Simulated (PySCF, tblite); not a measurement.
# C₄H₈BrNSi: geometry, infrared bands and NMR shifts

Wanted: the infrared bands and NMR shifts of C₄H₈BrNSi (`C=CC/C=N/[SiH2]Br`), by calculation.

Computed with tblite 0.8.0 and PySCF 2.14.0, with density-fitted response routines of our own, on a single molecule in the gas phase. Atoms count from 0, in the outputs and in this text.

### 1 The molecule as given

15 atoms, charge 0, multiplicity 1; geometry from: force field or distance geometry start.

Bonds of the start (Å): C0–C1 1.33, C1–C2 1.52, C2–C3 1.47, C3–N4 1.27, N4–Si5 1.77, Si5–Br6 2.24, C0–H7 1.08, C0–H8 1.08, C1–H9 1.07, C2–H10 1.11, C2–H11 1.12, C3–H12 1.09, Si5–H13 1.48, Si5–H14 1.48.

### 2 Geometry optimisation with GFN2-xTB

The job: settings as JSON, then the geometry in Å.

```
{"job": {"kind": "relax", "xc": "GFN2-xTB", "basis": "xTB"}, "charge": 0, "multiplicity": 1}
C     -2.791100     0.809400     0.196300
C     -1.849000     0.262500    -0.566600
C     -0.964000    -0.748800     0.143500
C      0.418400    -0.255100     0.069900
N      1.331400    -0.768900    -0.656000
Si     2.989100    -0.144700    -0.699200
Br     3.589000     0.831200     1.229000
H     -2.865300     0.507400     1.234100
H     -3.476300     1.544400    -0.208500
H     -1.715100     0.518300    -1.599100
H     -1.140800    -1.726000    -0.345000
H     -1.343100    -0.864300     1.186900
H      0.695000     0.582100     0.713300
H      3.881700    -1.305800    -0.896300
H      3.235700     0.766200    -1.835600
```

Run with:

```
$ OMP_NUM_THREADS=1 python probes_run.py task.json out
```

The driver reads the jobs from task.json and runs them one after another.

What it wrote:

```text
step      E/eV     max force
  0    -581.82404    1.714
  1    -581.92604    1.138
  2    -581.99428    0.772
  3    -582.04233    0.583
  4    -582.09056    0.544
  5    -582.11525    0.405
  6    -582.13349    0.389
  7    -582.14502    0.310
  8    -582.15459    0.250
  9    -582.16185    0.197
 10    -582.16710    0.182
 11    -582.17361    0.279
 12    -582.18066    0.335
 13    -582.18765    0.253
 14    -582.19186    0.134
 15    -582.19384    0.097
 16    -582.19535    0.109
 17    -582.19692    0.111
 18    -582.19854    0.119
 19    -582.20017    0.122
 20    -582.20178    0.112
 21    -582.20334    0.101
 22    -582.20482    0.130
 23    -582.20626    0.123
 24    -582.20788    0.122
 25    -582.20983    0.131
 26    -582.21189    0.113
 27    -582.21359    0.107
 28    -582.21481    0.080
 29    -582.21577    0.090
 30    -582.21665    0.088
 31    -582.21751    0.082
 32    -582.21829    0.076
 33    -582.21894    0.057
 34    -582.21952    0.055
 35    -582.22005    0.062
 36    -582.22057    0.063
 37    -582.22111    0.057
 38    -582.22153    0.040
 39    -582.22176    0.033
 40    -582.22191    0.030
 41    -582.22207    0.029
 42    -582.22230    0.039
 43    -582.22257    0.044
 44    -582.22281    0.036
 45    -582.22302    0.035
 46    -582.22325    0.041
 47    -582.22360    0.060
 48    -582.22409    0.080
 49    -582.22465    0.070
 50    -582.22517    0.051
 51    -582.22561    0.051
 52    -582.22601    0.058
 53    -582.22642    0.057
 54    -582.22687    0.052
 55    -582.22739    0.064
 56    -582.22803    0.073
 57    -582.22871    0.065
 58    -582.22926    0.049
 59    -582.22959    0.038
 60    -582.22982    0.039
 61    -582.23003    0.038
 62    -582.23023    0.033
 63    -582.23038    0.030
 64    -582.23050    0.033
 65    -582.23064    0.032
 66    -582.23084    0.040
 67    -582.23107    0.035
 68    -582.23126    0.032
 69    -582.23141    0.027
 70    -582.23154    0.032
 71    -582.23170    0.031
 72    -582.23185    0.024
 73    -582.23195    0.019
 74    -582.23199    0.014
 75    -582.23201    0.011
 76    -582.23204    0.011
 77    -582.23206    0.010
 78    -582.23208    0.012
 79    -582.23210    0.013
 80    -582.23213    0.015
 81    -582.23217    0.017
 82    -582.23222    0.015
 83    -582.23225    0.012
 84    -582.23228    0.013
 85    -582.23230    0.015
 86    -582.23235    0.018
 87    -582.23241    0.022
 88    -582.23247    0.018
 89    -582.23251    0.017
 90    -582.23255    0.018
 91    -582.23259    0.016
 92    -582.23262    0.014
 93    -582.23265    0.014
 94    -582.23267    0.013
 95    -582.23270    0.016
 96    -582.23277    0.024
 97    -582.23285    0.028
 98    -582.23292    0.019
 99    -582.23295    0.012
100    -582.23297    0.014
101    -582.23301    0.015
102    -582.23305    0.019
103    -582.23311    0.016
104    -582.23316    0.015
105    -582.23320    0.015
106    -582.23325    0.024
107    -582.23333    0.030
108    -582.23344    0.028
109    -582.23354    0.030
110    -582.23363    0.022
111    -582.23371    0.030
112    -582.23385    0.039
113    -582.23399    0.032
114    -582.23411    0.024
115    -582.23418    0.019
116    -582.23422    0.016
117    -582.23425    0.021
118    -582.23429    0.016
119    -582.23431    0.017
120    -582.23436    0.020
121    -582.23441    0.020
122    -582.23443    0.011
123    -582.23444    0.005
```

The steps of the relaxation: (not every step is listed)

```csv
step,energy from step 0 (eV),largest force (eV/Å)
0,0.0000,1.7137
1,-0.1020,1.1380
2,-0.1702,0.7719
3,-0.2183,0.5829
4,-0.2665,0.5437
5,-0.2912,0.4052
6,-0.3095,0.3893
7,-0.3210,0.3103
8,-0.3306,0.2497
19,-0.3761,0.1216
30,-0.3926,0.0883
41,-0.3980,0.0294
52,-0.4020,0.0585
63,-0.4063,0.0304
74,-0.4080,0.0141
85,-0.4083,0.0151
96,-0.4087,0.0242
107,-0.4093,0.0299
118,-0.4103,0.0164
119,-0.4103,0.0168
120,-0.4103,0.0198
121,-0.4104,0.0198
122,-0.4104,0.0114
123,-0.4104,0.0046
```

Distances of close pairs at the start and the end, largest changes first:

```csv
bond,before (Å),after (Å),change (Å)
N4–Si5,1.772,1.709,-0.062
Si5–H13,1.478,1.449,-0.029
Si5–H14,1.477,1.449,-0.028
C2–H11,1.116,1.092,-0.024
C2–C3,1.470,1.493,+0.023
C3–N4,1.275,1.254,-0.021
C1–C2,1.520,1.504,-0.016
C2–H10,1.107,1.091,-0.016
```

The final coordinates are the input of the step that follows.

### 3 Vibrational analysis with GFN2-xTB

The job: settings as JSON, then the geometry in Å.

```
{"job": {"kind": "ir", "xc": "GFN2-xTB", "basis": "xTB"}, "charge": 0, "multiplicity": 1}
C     -2.726797     0.893778     0.302270
C     -1.867522     0.270334    -0.480809
C     -0.973557    -0.851137    -0.029338
C      0.408470    -0.309715     0.127573
N      1.353026    -0.664426    -0.616510
Si     2.995602    -0.197555    -0.695808
Br     3.497176     1.323853     0.860902
H     -2.861655     0.617477     1.335397
H     -3.339030     1.702046    -0.058988
H     -1.741615     0.568528    -1.512745
H     -0.968241    -1.657236    -0.764681
H     -1.316095    -1.228070     0.936828
H      0.522354     0.443307     0.919969
H      3.802342    -1.360709    -0.386731
H      3.211127     0.457515    -1.970550
```

What it wrote:

```text
mode    cm-1     km/mol
  1      31.3      2.70
  2      32.5      1.83
  3      70.4      2.86
  4      81.9      3.33
  5     169.6     12.82
  6     233.3     10.64
  7     301.5      6.26
  8     380.3     10.30
  9     401.8     19.92
 10     463.3      1.40
 11     515.4    119.78
 12     597.4      6.51
 13     639.2     13.29
 14     702.6    269.25
 15     747.6    325.58
 16     812.2    259.53
 17     877.3     76.69
 18     899.4     21.60
 19     927.3     15.96
 20     988.0     24.18
 21    1021.6     10.34
 22    1052.2      7.59
 23    1117.2     55.61
 24    1182.0      5.42
 25    1242.7      7.69
 26    1284.4     14.52
 27    1353.4      8.85
 28    1406.8      3.56
 29    1443.1      3.17
 30    1707.1     84.73
 31    1751.9    344.12
 32    2380.0    274.73
 33    2387.0    173.62
 34    2834.3     60.71
 35    2972.9     11.27
 36    2994.9     17.39
 37    3067.6     23.56
 38    3100.8     18.13
 39    3131.0     36.54
```

Which atoms move in the most intense modes:

```csv
cm⁻¹,km/mol,atoms
515,119.8,"H13 36 %, H14 36 %, Si5 17 %"
703,269.2,"H13 45 %, H14 40 %"
748,325.6,"H13 47 %, H14 47 %"
812,259.5,"Si5 21 %, N4 19 %, H11 15 %, H12 11 %"
1707,84.7,"C1 47 %, C0 40 %"
1752,344.1,"C3 48 %, N4 43 %"
2380,274.7,"H14 77 %, H13 18 %"
2387,173.6,"H13 78 %, H14 20 %"
```

### 4 Nuclear shieldings: PBE0/pcSseg-1

Settings changed since step 3:

```diff
@@ -1,2 +1,2 @@
-{"job": {"kind": "ir", "xc": "GFN2-xTB", "basis": "xTB"}, "charge": 0, "multiplicity": 1}
+{"job": {"kind": "nmr", "xc": "PBE0", "basis": "pcSseg-1"}, "charge": 0, "multiplicity": 1}
 C     -2.726797     0.893778     0.302270
```

Level: GIAO PBE0/pcSseg-1 NMR shielding, non-relativistic, gas phase.

What it wrote:

```text
coarse grid: 59360 points
cycle   1  E = -3074.6130801215  dE = -4.359e-01  |g| = 8.081e-01  |ddm| = 3.573e+00
cycle   2  E = -3074.5633751188  dE =  4.971e-02  |g| = 7.481e-01  |ddm| = 9.646e-01
cycle   3  E = -3074.6497918950  dE = -8.642e-02  |g| = 3.385e-01  |ddm| = 7.840e-01
cycle   4  E = -3074.6730920274  dE = -2.330e-02  |g| = 6.597e-02  |ddm| = 2.686e-01
cycle   5  E = -3074.6741346041  dE = -1.043e-03  |g| = 1.453e-02  |ddm| = 7.062e-02
cycle   6  E = -3074.6741819379  dE = -4.733e-05  |g| = 3.706e-03  |ddm| = 1.462e-02
cycle   7  E = -3074.6741843044  dE = -2.367e-06  |g| = 1.700e-03  |ddm| = 4.270e-03
final grid: 123800 points
cycle   8  E = -3074.6742014193  dE =  1.320e-06  |g| = 2.865e-03  |ddm| = 3.819e-03
cycle   9  E = -3074.6741971971  dE =  4.222e-06  |g| = 4.952e-03  |ddm| = 6.025e-03
cycle  10  E = -3074.6742035386  dE = -6.342e-06  |g| = 1.570e-04  |ddm| = 3.824e-03
cycle  11  E = -3074.6742035450  dE = -6.388e-09  |g| = 2.093e-05  |ddm| = 1.501e-04
cycle  12  E = -3074.6742035451  dE = -6.639e-11  |g| = 1.261e-05  |ddm| = 2.731e-05
converged SCF energy = -3074.6742035451

GIAO shielding tensors (ppm)
atom      isotropic    diamagn.    paramagn.     s11        s22        s33       span
  0 C       58.937     253.550    -194.613    -53.599     73.711    156.698    210.297
  1 C       47.083     256.510    -209.428    -75.185     58.630    157.804    232.989
  2 C      132.876     249.416    -116.540    110.128    135.691    152.810     42.682
  3 C        2.051     255.096    -253.045    -90.828    -22.882    119.863    210.691
  4 N      -98.878     327.738    -426.616   -403.979   -120.139    227.484    631.463
  5 Si     379.041     879.129    -500.089    336.793    393.104    407.225     70.431
  6 Br    2718.848    3126.949    -408.102   2602.334   2690.823   2863.386    261.053
  7 H       26.017      30.996      -4.979     22.433     25.819     29.797      7.363
  8 H       26.079      28.643      -2.564     23.192     25.436     29.610      6.418
  9 H       25.732      31.597      -5.866     23.242     25.495     28.458      5.217
 10 H       28.333      30.667      -2.334     25.624     27.814     31.561      5.938
 11 H       28.511      31.514      -3.002     26.383     27.946     31.205      4.822
 12 H       23.280      33.271      -9.991     19.802     21.504     28.534      8.732
 13 H       25.876      27.653      -1.776     21.513     24.265     31.852     10.339
 14 H       25.907      28.351      -2.444     21.653     24.247     31.822     10.169
```

Wall time 55 s (1 thread of Arm Neoverse N1, shared host); peak memory 0.99 GiB.

Shifts follow as δ = σ(reference) − σ, with reference shieldings (ppm) from runs at the same level and on the same kind of geometry: ¹H TMS 31.72, ¹³C TMS 186.9, ²⁹Si TMS 349.2, ¹⁵N NH3 267.7, ⁷⁹Br HBr 2622. The references are single molecules in the gas phase, so shifts against H2O, NH3, PH3, H3PO4 or CFCl3 are not on the usual liquid scales and can be off by tens of ppm. Atoms listed in one row are averaged.

```csv
atoms,environment,σ (ppm),δ (ppm),δ scaled to CDCl3
C3,C=N carbon,2.1,184.9,178.5
C1,alkene CH,47.1,139.8,134.6
C0,terminal =CH2 carbon,58.9,128.0,123.0
C2,allylic sp3 CH2,132.9,54.0,50.8
H12,hydrogen on a C=N carbon,23.28,8.44,8.06
H9,hydrogen on an alkene CH,25.73,5.99,5.75
"H13, H14","hydrogen on a silicon bonded to Br, N",25.89,5.83,–
H7,hydrogen on a terminal =CH2 carbon,26.02,5.70,5.48
H8,hydrogen on a terminal =CH2 carbon,26.08,5.64,5.42
"H10, H11",hydrogen on an allylic sp3 CH2,28.42,3.29,3.21
N4,imine nitrogen,-98.9,366.6,–
Si5,"silicon bonded to Br, N, 2 H",379.0,-29.9,–
Br6,bromine bonded to Si,2719,-97,–
```

The scaled column applies a straight-line fit of computed shieldings to shifts measured in CDCl3, with any fitted terms for Cl, Br or S neighbours (root-mean-square error 0.16 ppm for H, 1.9 ppm for C).

Charges from the same density, by scheme (e):

```csv
atoms,Mulliken,IAO,Hirshfeld,ESP fit
C0,-0.14,-0.32,-0.10,-0.54
C1,-0.26,-0.13,-0.03,-0.02
C2,-0.15,-0.29,-0.07,-0.19
C3,0.11,0.10,0.08,0.32
N4,-0.54,-0.56,-0.24,-0.45
Si5,0.80,0.85,0.36,0.26
Br6,-0.41,-0.31,-0.14,-0.19
```

Mayer bond orders: C0–C1 1.97, C1–C2 1.03, C2–C3 0.97, C3–N4 1.89, N4–Si5 1.04, Si5–Br6 0.88.

### 5 What came out

```
                                                              quantity                                   value
                             strongest single infrared mode (GFN2-xTB)                   1752 cm⁻¹, 344 km/mol
                                          zero-point energy (GFN2-xTB)                           67.6 kcal/mol
                                ¹³C shifts against TMS (PBE0/pcSseg-1)           184.9, 139.8, 128.0, 54.0 ppm
¹H shifts against TMS (PBE0/pcSseg-1, means over atoms taken as alike)  8.44, 5.99, 5.83, 5.70, 5.64, 3.29 ppm
                                ¹⁵N shifts against NH3 (PBE0/pcSseg-1)                               366.6 ppm
                               ²⁹Si shifts against TMS (PBE0/pcSseg-1)                               -29.9 ppm
                               ⁷⁹Br shifts against HBr (PBE0/pcSseg-1)                                 -97 ppm
```

Over 123 steps the energy fell by 0.410 eV; of the close pairs, N4–Si5 changed most, 1.772 to 1.709 Å. All 39 modes are real, so the xTB geometry is a minimum. The strongest single mode, at 1752 cm⁻¹, moves mainly C3 and N4. Unscaled tight-binding wavenumbers are off by several per cent, some by more. Its intensities can rank the bands wrongly. At PBE0/pcSseg-1: The widest tensor belongs to N4: span 631 ppm, with a paramagnetic part of -427 ppm. Spin-orbit coupling is left out, which matters for shieldings and couplings at and beside the heavy atoms.
